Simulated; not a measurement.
# Nb: one candidate structure, part 2 of 3

Aim: relax Nb from this start, alpha-gallium type (Cmce, No. 64), and see where it ends.

DFT r2SCAN, scalar-relativistic, plane waves, PAW. Earlier steps stand in the parts before.

## Step 4: Coarse relaxation

input.yaml reads:

```yaml
crystal:
  lattice:
    - [0.0, 2.3139205125, 5.0089077029]
    - [1.6129293966, 0.0, 5.0089077029]
    - [1.6129293966, 2.3139205125, 0.0]
  atoms:
    - { symbol: Nb, position: [0.1357394594, 0.1357394594, 0.8642605406] }
    - { symbol: Nb, position: [0.8642605406, 0.8642605406, 0.1357394594] }
basis:
  ecutwfc: 500
kpoints:
  mp_grid: { grid: [6, 6, 6] }
hamiltonian:
  xc: r2scan
scf:
  occupations: { method: gaussian, width: 0.1 }
  lower_state_search: "off"
output:
  forces: true
  stress: true
  eigenvalues: true
relax:
  adjacent_minimum: "off"
  f_tol: 0.04
  max_steps: 70
  cell: { stress_tol: 0.4 }
```

Output:

```text
Warning: RAYON_NUM_THREADS=1 ignored (pool sized by the plan → 1); use --threads N
Engine: dft, x86_64-unknown-linux-gnu
Pseudopotentials: kind: paw
Pseudopotential: Nb, paw, valence charge 13, recommended cutoff 500 eV (meta_gga), Nb.paw
Functional definition: r2SCAN
  parameter k0 = 0.174
  parameter k1 = 0.065
  parameter a1 = 4.9479
  exchange = r2scan_x(k0 = k0, k1 = k1, a1 = a1)
  correlation = r2scan_c
Crystal: 2 atoms, lattice volume = 37.388 Å³
Basis set: ecut = 500 eV, 951 PW (Γ), exchange–correlation on 180×160×96 points (64 copies of the dense FFT grid, shifted against one another)
Bands: 17, of which v1, the nominal top of the filled ones, is band 13 counted from 1 (12 counted from 0)
Symmetry: 8 space group operations
Space group: Fmmm (ITA 69), of the structure as read, at distance tolerance 3.3e-5 Å
k-points: 46 of 216
Non-local potential: Nb, projectors of the file, l = 0: 3, l = 1: 2, l = 2: 2, l = 3: 1
PAW form: soft (Blöchl's): semilocal exchange-correlation on the pseudo side does not see the compensation charge
PAW frozen core: Nb, regenerated for the run's functional (the file was generated under x = pbe(κ = 0.804, μ = 0.2195149727645171), c = pbe(β = 0.06672455060314922))
PAW one-centre angular grid: Nb, 590 points (default); XC on 160 Gauss nodes
Initial density: superposition of atomic densities (neutral atoms: chi_scale 0, normalization atom), corrected by the library's trained network
Initial wavefunctions: pseudopotential atomic-orbital guess
Functional: x = r2scan, c = r2scan; τ floored in thin density (d = 2e-4 eV/Å³)
SCF iter   1: F=-9126.558566 eV  HF=-9126.586667 eV  |F-HF|=2.81e-2  |Δ(HF+E_count)|=         —  Δρ=1.37e-2  dr2=6.39e-2  dr2_τ=2.57e-2  ethr=1.77e-3  ⟨swp⟩=5.1  Hψ=3809  notcnv=0
preconditioner: auto → Kerker (q_TF=auto, 2.568 Å⁻¹)  [metal: Δε(μ)=0.005 eV  Ē_g=4.315 eV  σ=0.100 eV  W_gap=0.03  n_scr=12 (ndim 8)  ℏωp=19.2 eV  f_vac=0.000  D(μ)=1.88/eV (n_scr^D=18)]
SCF iter   2: F=-9126.572471 eV  HF=-9126.581197 eV  |F-HF|=8.73e-3  |Δ(HF+E_count)|=   5.47e-3  Δρ=7.67e-3  dr2=2.20e-2  dr2_τ=7.66e-4  ethr=2.46e-4  ⟨swp⟩=1.0  Hψ=1335  notcnv=0
SCF iter   3: F=-9126.579572 eV  HF=-9126.579713 eV  |F-HF|=1.41e-4  |Δ(HF+E_count)|=   1.48e-3  Δρ=1.22e-3  dr2=8.26e-4  dr2_τ=4.70e-5  ethr=8.47e-5  ⟨swp⟩=2.9  Hψ=1544  notcnv=0
SCF iter   4: F=-9126.579882 eV  HF=-9126.579883 eV  |F-HF|=1.25e-6  |Δ(HF+E_count)|=   1.70e-4  Δρ=2.35e-4  dr2=2.56e-5  dr2_τ=1.24e-6  ethr=3.18e-6  ⟨swp⟩=2.0  Hψ=1193  notcnv=0
SCF iter   5: F=-9126.579892 eV  HF=-9126.579892 eV  |F-HF|=5.09e-7  |Δ(HF+E_count)|=   8.74e-6  Δρ=5.08e-5  dr2=7.88e-7  dr2_τ=1.58e-7  ethr=9.85e-8  ⟨swp⟩=2.1  Hψ=1162  notcnv=0
SCF iter   6: F=-9126.579893 eV  HF=-9126.579892 eV  |F-HF|=4.48e-8  |Δ(HF+E_count)|=   5.98e-7  Δρ=1.60e-5  dr2=8.74e-8  dr2_τ=3.98e-9  ethr=3.85e-10  ⟨swp⟩=5.6  Hψ=3497  notcnv=0
SCF 1 converged in 6 iterations: F = -9126.579893 eV  dr2 = 8.74e-8
relax step   1: F+E_penalty+E_count = -9126.57989251 eV  Δ(F+E_penalty+E_count) = +0.000e0 eV  max|allowed force component| = 5.118e-3 eV/Å  Δτ_max = 0.0000 Å  P = +1.117 GPa  Ω = 37.388 Å³  (6 SCF iters, dr2 threshold 1.00e-7 eV, accepted)
Crystal: 2 atoms, lattice volume = 37.952 Å³
Basis set: ecut = 500 eV, 955 PW (Γ), exchange–correlation on 180×160×96 points (64 copies of the dense FFT grid, shifted against one another)
Initial density: handed on by an earlier stage of this run
Initial wavefunctions: those handed on with the density
iter 1 solved again at ethr=4.35e-5 eV; its pass at ethr=3.10e-3 eV (dr2=1.13e-2 eV) is discarded
SCF iter   1: F=-9126.566129 eV  HF=-9126.511127 eV  |F-HF|=5.50e-2  |Δ(HF+E_count)|=         —  Δρ=4.74e-3  dr2=1.17e-2  dr2_τ=5.84e-2  ethr=4.35e-5  ⟨swp⟩=1.1  Hψ=5597  notcnv=0
preconditioner: auto → Kerker (q_TF=auto, 2.562 Å⁻¹)  [metal: Δε(μ)=0.007 eV  Ē_g=4.177 eV  σ=0.100 eV  W_gap=0.04  n_scr=12 (ndim 8)  ℏωp=19.1 eV  f_vac=0.000  D(μ)=2.10/eV (n_scr^D=26)]
SCF iter   2: F=-9126.575474 eV  HF=-9126.576471 eV  |F-HF|=9.97e-4  |Δ(HF+E_count)|=   6.53e-2  Δρ=3.07e-3  dr2=3.86e-3  dr2_τ=1.76e-4  ethr=4.35e-5  ⟨swp⟩=2.0  Hψ=1667  notcnv=0
SCF iter   3: F=-9126.576703 eV  HF=-9126.577028 eV  |F-HF|=3.25e-4  |Δ(HF+E_count)|=   5.57e-4  Δρ=1.23e-3  dr2=8.52e-4  dr2_τ=5.49e-5  ethr=1.48e-5  ⟨swp⟩=2.1  Hψ=1134  notcnv=0
SCF iter   4: F=-9126.577049 eV  HF=-9126.577055 eV  |F-HF|=6.50e-6  |Δ(HF+E_count)|=   2.72e-5  Δρ=2.89e-4  dr2=2.69e-5  dr2_τ=1.36e-6  ethr=3.28e-6  ⟨swp⟩=2.0  Hψ=1188  notcnv=0
SCF iter   5: F=-9126.577057 eV  HF=-9126.577057 eV  |F-HF|=3.95e-8  |Δ(HF+E_count)|=   1.80e-6  Δρ=1.17e-4  dr2=4.89e-6  dr2_τ=2.14e-7  ethr=1.04e-7  ⟨swp⟩=2.1  Hψ=968  notcnv=0
SCF iter   6: F=-9126.577058 eV  HF=-9126.577058 eV  |F-HF|=3.20e-8  |Δ(HF+E_count)|=   6.94e-7  Δρ=5.74e-5  dr2=1.29e-6  dr2_τ=5.46e-8  ethr=1.88e-8  ⟨swp⟩=1.0  Hψ=788  notcnv=0
SCF iter   7: F=-9126.577058 eV  HF=-9126.577058 eV  |F-HF|=1.77e-8  |Δ(HF+E_count)|=   1.55e-7  Δρ=2.19e-5  dr2=2.06e-7  dr2_τ=6.87e-9  ethr=4.98e-9  ⟨swp⟩=2.0  Hψ=1237  notcnv=0
SCF iter   8: F=-9126.577058 eV  HF=-9126.577058 eV  |F-HF|=3.71e-9  |Δ(HF+E_count)|=   1.15e-8  Δρ=7.31e-6  dr2=2.40e-8  dr2_τ=6.89e-10  ethr=7.69e-10  ⟨swp⟩=4.0  Hψ=2383  notcnv=0
SCF 2 converged in 8 iterations: F = -9126.577058 eV  dr2 = 2.40e-8
relax step   2: F+E_penalty+E_count = -9126.57705790 eV  Δ(F+E_penalty+E_count) = +2.835e-3 eV  max|allowed force component| = 4.453e-2 eV/Å  Δτ_max = 0.0094 Å  P = -1.377 GPa  Ω = 37.952 Å³  energy of the carried Pulay correction = -3.128e-4 eV  (8 SCF iters, dr2 threshold 2.00e-7 eV, rejected (line search))
Crystal: 2 atoms, lattice volume = 37.651 Å³
Basis set: ecut = 500 eV, 947 PW (Γ), exchange–correlation on 180×160×96 points (64 copies of the dense FFT grid, shifted against one another)
iter 1 solved again at ethr=1.33e-5 eV; its pass at ethr=3.10e-3 eV (dr2=3.46e-3 eV) is discarded
SCF iter   1: F=-9126.583902 eV  HF=-9126.563879 eV  |F-HF|=2.00e-2  |Δ(HF+E_count)|=         —  Δρ=2.90e-3  dr2=3.53e-3  dr2_τ=2.13e-2  ethr=1.33e-5  ⟨swp⟩=1.8  Hψ=5594  notcnv=0
preconditioner: auto → Kerker (q_TF=auto, 2.565 Å⁻¹)  [metal: Δε(μ)=0.071 eV  Ē_g=4.243 eV  σ=0.100 eV  W_gap=0.35  n_scr=12 (ndim 8)  ℏωp=19.1 eV  f_vac=0.000  D(μ)=1.60/eV (n_scr^D=14)]
SCF iter   2: F=-9126.586466 eV  HF=-9126.586920 eV  |F-HF|=4.53e-4  |Δ(HF+E_count)|=   2.30e-2  Δρ=1.99e-3  dr2=1.57e-3  dr2_τ=4.13e-5  ethr=1.33e-5  ⟨swp⟩=2.0  Hψ=1550  notcnv=0
SCF iter   3: F=-9126.587052 eV  HF=-9126.587119 eV  |F-HF|=6.70e-5  |Δ(HF+E_count)|=   2.00e-4  Δρ=5.33e-4  dr2=1.79e-4  dr2_τ=2.71e-5  ethr=6.05e-6  ⟨swp⟩=2.1  Hψ=1213  notcnv=0
SCF iter   4: F=-9126.587119 eV  HF=-9126.587121 eV  |F-HF|=1.83e-6  |Δ(HF+E_count)|=   2.03e-6  Δρ=2.17e-4  dr2=1.61e-5  dr2_τ=6.33e-7  ethr=6.87e-7  ⟨swp⟩=2.0  Hψ=1187  notcnv=0
SCF iter   5: F=-9126.587123 eV  HF=-9126.587122 eV  |F-HF|=3.22e-7  |Δ(HF+E_count)|=   1.20e-6  Δρ=9.21e-5  dr2=3.02e-6  dr2_τ=1.40e-7  ethr=6.18e-8  ⟨swp⟩=2.4  Hψ=1155  notcnv=0
SCF iter   6: F=-9126.587124 eV  HF=-9126.587124 eV  |F-HF|=1.49e-8  |Δ(HF+E_count)|=   1.31e-6  Δρ=3.95e-5  dr2=6.35e-7  dr2_τ=2.78e-8  ethr=1.16e-8  ⟨swp⟩=1.6  Hψ=1096  notcnv=0
SCF iter   7: F=-9126.587122 eV  HF=-9126.587122 eV  |F-HF|=8.02e-10  |Δ(HF+E_count)|=   1.14e-6  Δρ=1.36e-5  dr2=7.89e-8  dr2_τ=3.41e-9  ethr=2.44e-9  ⟨swp⟩=2.0  Hψ=1249  notcnv=0
SCF iter   8: F=-9126.587122 eV  HF=-9126.587122 eV  |F-HF|=5.91e-10  |Δ(HF+E_count)|=   9.23e-9  Δρ=3.57e-6  dr2=5.61e-9  dr2_τ=2.09e-10  ethr=3.04e-10  ⟨swp⟩=2.5  Hψ=1262  notcnv=0
SCF iter   9: F=-9126.587122 eV  HF=-9126.587122 eV  |F-HF|=1.82e-12  |Δ(HF+E_count)|=  1.62e-10  Δρ=1.07e-6  dr2=4.37e-10  dr2_τ=2.09e-11  ethr=4.92e-12  ⟨swp⟩=4.0  Hψ=2399  notcnv=0
SCF 3 converged in 9 iterations: F = -9126.587122 eV  dr2 = 4.37e-10
relax step   3: F+E_penalty+E_count = -9126.58712250 eV  Δ(F+E_penalty+E_count) = -7.230e-3 eV  max|allowed force component| = 7.037e-3 eV/Å  Δτ_max = 0.0032 Å  P = -0.093 GPa  Ω = 37.651 Å³  energy of the carried Pulay correction = -1.471e-4 eV  (9 SCF iters, accepted)
Crystal: 2 atoms, lattice volume = 37.625 Å³
iter 1 solved again at ethr=2.30e-6 eV; its pass at ethr=3.10e-3 eV (dr2=5.98e-4 eV) is discarded
SCF iter   1: F=-9126.587482 eV  HF=-9126.586469 eV  |F-HF|=1.01e-3  |Δ(HF+E_count)|=         —  Δρ=1.21e-3  dr2=5.88e-4  dr2_τ=1.50e-3  ethr=2.30e-6  ⟨swp⟩=1.6  Hψ=5305  notcnv=0
preconditioner: auto → Kerker (q_TF=auto, 2.565 Å⁻¹)  [metal: Δε(μ)=0.083 eV  Ē_g=4.242 eV  σ=0.100 eV  W_gap=0.42  n_scr=12 (ndim 8)  ℏωp=19.1 eV  f_vac=0.000  D(μ)=1.42/eV (n_scr^D=12)]
SCF iter   2: F=-9126.587760 eV  HF=-9126.587765 eV  |F-HF|=4.98e-6  |Δ(HF+E_count)|=   1.30e-3  Δρ=5.25e-4  dr2=8.40e-5  dr2_τ=9.67e-6  ethr=2.26e-6  ⟨swp⟩=2.0  Hψ=1446  notcnv=0
SCF iter   3: F=-9126.587774 eV  HF=-9126.587777 eV  |F-HF|=2.75e-6  |Δ(HF+E_count)|=   1.16e-5  Δρ=2.21e-4  dr2=1.81e-5  dr2_τ=6.48e-7  ethr=3.23e-7  ⟨swp⟩=1.7  Hψ=905  notcnv=0
SCF iter   4: F=-9126.587777 eV  HF=-9126.587777 eV  |F-HF|=5.92e-8  |Δ(HF+E_count)|=   1.73e-7  Δρ=4.38e-5  dr2=6.37e-7  dr2_τ=4.42e-8  ethr=6.97e-8  ⟨swp⟩=2.3  Hψ=1131  notcnv=0
SCF iter   5: F=-9126.587777 eV  HF=-9126.587777 eV  |F-HF|=2.79e-9  |Δ(HF+E_count)|=   1.45e-7  Δρ=1.23e-5  dr2=6.87e-8  dr2_τ=2.08e-9  ethr=7.69e-10  ⟨swp⟩=5.0  Hψ=3147  notcnv=0
SCF 4 converged in 5 iterations: F = -9126.587777 eV  dr2 = 6.87e-8
relax step   4: F+E_penalty+E_count = -9126.58777691 eV  Δ(F+E_penalty+E_count) = -6.544e-4 eV  max|allowed force component| = 5.764e-4 eV/Å  Δτ_max = 0.0007 Å  P = +0.046 GPa  Ω = 37.625 Å³  energy of the carried Pulay correction = -1.342e-4 eV  (5 SCF iters, dr2 threshold 2.00e-7 eV, accepted)
Initial wavefunctions: pseudopotential atomic-orbital guess (no wavefunctions were taken with the density)
iter 1 solved again at ethr=2.04e-8 eV; its pass at ethr=3.10e-3 eV (dr2=5.31e-6 eV) is discarded
SCF iter   1: F=-9126.587932 eV  HF=-9126.587931 eV  |F-HF|=9.17e-7  |Δ(HF+E_count)|=         —  Δρ=6.57e-5  dr2=2.30e-7  dr2_τ=1.59e-6  ethr=2.04e-8  ⟨swp⟩=3.5  Hψ=6187  notcnv=0
preconditioner: auto → Kerker (q_TF=auto, 2.565 Å⁻¹)  [metal: Δε(μ)=0.081 eV  Ē_g=4.242 eV  σ=0.100 eV  W_gap=0.42  n_scr=12 (ndim 8)  ℏωp=19.1 eV  f_vac=0.000  D(μ)=1.46/eV (n_scr^D=12)]
SCF iter   2: F=-9126.587932 eV  HF=-9126.587931 eV  |F-HF|=2.13e-7  |Δ(HF+E_count)|=   6.61e-7  Δρ=3.49e-5  dr2=8.13e-8  dr2_τ=7.17e-8  ethr=8.84e-10  ⟨swp⟩=2.6  Hψ=1249  notcnv=0
SCF iter   3: F=-9126.587932 eV  HF=-9126.587932 eV  |F-HF|=1.53e-9  |Δ(HF+E_count)|=   2.20e-7  Δρ=2.38e-6  dr2=2.15e-9  dr2_τ=4.75e-10  ethr=3.13e-10  ⟨swp⟩=2.6  Hψ=1363  notcnv=0
SCF iter   4: F=-9126.587932 eV  HF=-9126.587932 eV  |F-HF|=1.60e-10  |Δ(HF+E_count)|=   1.79e-9  Δρ=1.05e-6  dr2=2.89e-10  dr2_τ=4.32e-11  ethr=4.92e-12  ⟨swp⟩=4.1  Hψ=2513  notcnv=0
SCF 5 converged in 4 iterations: F = -9126.587932 eV  dr2 = 2.89e-10
relax step   5: F+E_penalty+E_count = -9126.58793171 eV  Δ(F+E_penalty+E_count) = -1.548e-4 eV  max|allowed force component| = 5.122e-4 eV/Å  Δτ_max = 0.0000 Å  P = +0.049 GPa  Ω = 37.625 Å³  stress off target by 3.85e-1 GPa  SCF on the basis re-selected at this cell (its energy is not comparable with the rows above)  (4 SCF iters)
basis re-selected at this cell: Δ(F+E_penalty+E_count) = -1.548e-4 eV, ΔP = +0.002 GPa vs the last step (what re-selecting the basis moved, of the pressure what is left beyond the Pulay correction that the steps carried, after the strain that the cell walked since its last selection, with what the two solves' SCF thresholds leave and, on support functions, any second-order correction that the steps lacked; it is no measure of the basis error at this ecutwfc). This SCF's stress stands 3.85e-1 GPa from its target on what of the cell is left free (relax.cell.stress_tol is 4.00e-1 GPa) and its largest allowed force component is 5.12e-4 eV/Å (relax.f_tol is 4.00e-2 eV/Å): within both
SCF converged after 4 iterations
Free energy (F): -9126.587932 eV
Harris-Foulkes:  -9126.587932 eV  (|F-HF|=1.60e-10)
Internal energy: -9126.580620 eV  (E = F + TS)
E sigma→0 (E₀):  -9126.584276 eV
Entropy (-TS):   -0.007312 eV (-3.656 meV/atom)
Fermi energy:    17.068884 eV
--- Per-component energies (eV) ---
  E_band       = -180.178868
  E_kinetic    = 788.147520
  E_local      = -1493.890502  (includes V_loc(G=0)·N_el)
  E_nonlocal   = 240.113343
  E_hartree    = 472.805520
  E_xc         = -338.951269
  E_vxc        = -472.941146  (∫ρ·V_xc dr)
  E_paw        = -6180.854523  (= ΣΔE_a)
  E_vpaw       = -217.024970  (= ΣTr[D̂ρ^β])
  E_aug_tail   = 0.000008  (compensation charges beyond the density's cutoff)
  E_vtau       = 29.805899  (kinetic-family band-sum trace: ∫τ·v_τ [+ j·A + Jᵃ·Aᵃ] dr)
  E_ewald      = -2613.565854
  E_core_change = -0.384861  (= ΣΔE_core)
  E_smearing   = -0.007312  (= −TS)
  E_closure    = -0.000000  (closes the sum)
  Σ components = -9126.587932   (vs F -9126.587932, Δ=0.00e0)
--- Forces (eV/Å), atoms counted from 1 ---
  atom   1  Nb     0.00000000     0.00000000     0.00051218
  atom   2  Nb    -0.00000000    -0.00000000    -0.00051218
  max |Σ_I F_I| component: 0.00e0 eV/Å
--- Stress (GPa, compression-positive) ---
        0.384910       0.000000      -0.000000
        0.000000      -0.143693       0.000000
       -0.000000       0.000000      -0.094775
  P = ⅓ Tr σ = 0.0488 GPa (0.488 kbar)
--- Band table (eV; the first three rows and the last of 46) ---
  k-point 0: bands = ["-39.3625", "-39.1242", "-15.4642", "-14.1128", "-13.9829", "-13.9479", "-13.7624", "-13.7018", "10.7970", "13.5675", "15.5391", "15.8706", "16.4684", "18.0637", "19.3870", "19.6523", "20.2296"]
  k-point 1: bands = ["-39.3070", "-39.0961", "-15.3620", "-14.3719", "-14.1988", "-13.9740", "-13.8583", "-13.8220", "11.7179", "14.3294", "15.6871", "15.9240", "16.1896", "16.9483", "18.8838", "19.6906", "20.0790"]
  k-point 2: bands = ["-39.1870", "-39.0465", "-15.2005", "-14.9456", "-14.6875", "-14.1236", "-13.9085", "-13.8775", "13.3195", "14.1128", "14.8864", "15.4020", "16.5786", "18.4692", "19.1988", "19.8747", "20.8064"]
  k-point 45: bands = ["-39.2749", "-39.2146", "-14.8049", "-14.6958", "-14.1745", "-13.8833", "-13.7613", "-13.7029", "12.3666", "12.5447", "14.8541", "15.5038", "16.9444", "17.7278", "18.1913", "19.9583", "20.0472"]
--- Relaxed structure (4 steps of the walk, 3 accepted, 1 SCFs on fresh bases) ---
  F+E_penalty+E_count = -9126.58793171 eV   max|allowed force component| = 5.122e-4 eV/Å   (the final SCF, on the basis selected at the relaxed cell)
  cell:  # Å, volume = 37.6254 Å³
    - [0.0, 2.3135210142916476, 5.093804768202224]
    - [1.5963781221477265, 0.0, 5.093804768202224]
    - [1.5963781221477265, 2.3135210142916476, 0.0]
  atoms:
    - { symbol: Nb, position: [0.13535256155777636, 0.13535256155777614, 0.8646474384422238] }
    - { symbol: Nb, position: [0.8646474384422239, 0.8646474384422237, 0.1353525615577762] }
```

It took 20 s on 1 thread of an x86-64 CPU, shared host; peak memory 0.57 GiB.

The steps of the relaxation:

```
step  energy from step 1 (eV/cell)  largest force component (eV/Å)  pressure (GPa)  volume (Å³)
   1                        0.0000                          0.0051            1.12        37.39
   2                        0.0028                          0.0445           -1.38        37.95
   3                       -0.0072                          0.0070           -0.09        37.65
   4                       -0.0079                          0.0006            0.05        37.63
   5                       -0.0080                          0.0005            0.05        37.63
```

Step 1 is the start. Step 5 repeats the geometry before it on a plane-wave basis chosen anew for that cell, so its energy need not be comparable with the rows above. The walk judges its steps with a correction for the finite basis (Pulay term) that this column leaves out, so accepted steps can climb here and lower ones be refused.

Lengths and angles in the start's conventional setting:

|  | before | after | change |
| --- | --- | --- | --- |
| a (Å) | 3.226 | 3.193 | -1.0 % |
| b (Å) | 4.628 | 4.627 | 0.0 % |
| c (Å) | 10.018 | 10.188 | +1.7 % |
| volume (Å³/atom) | 18.69 | 18.81 | +0.6 % |
| shortest distance (Å) | 2.720 | 2.758 | +1.4 % |
| space group (0.01 Å) | Fmmm | Fmmm | same |

The run keeps the 8 symmetry operations of the start, so it could not have lowered the symmetry.

[end of part 2 of 3]
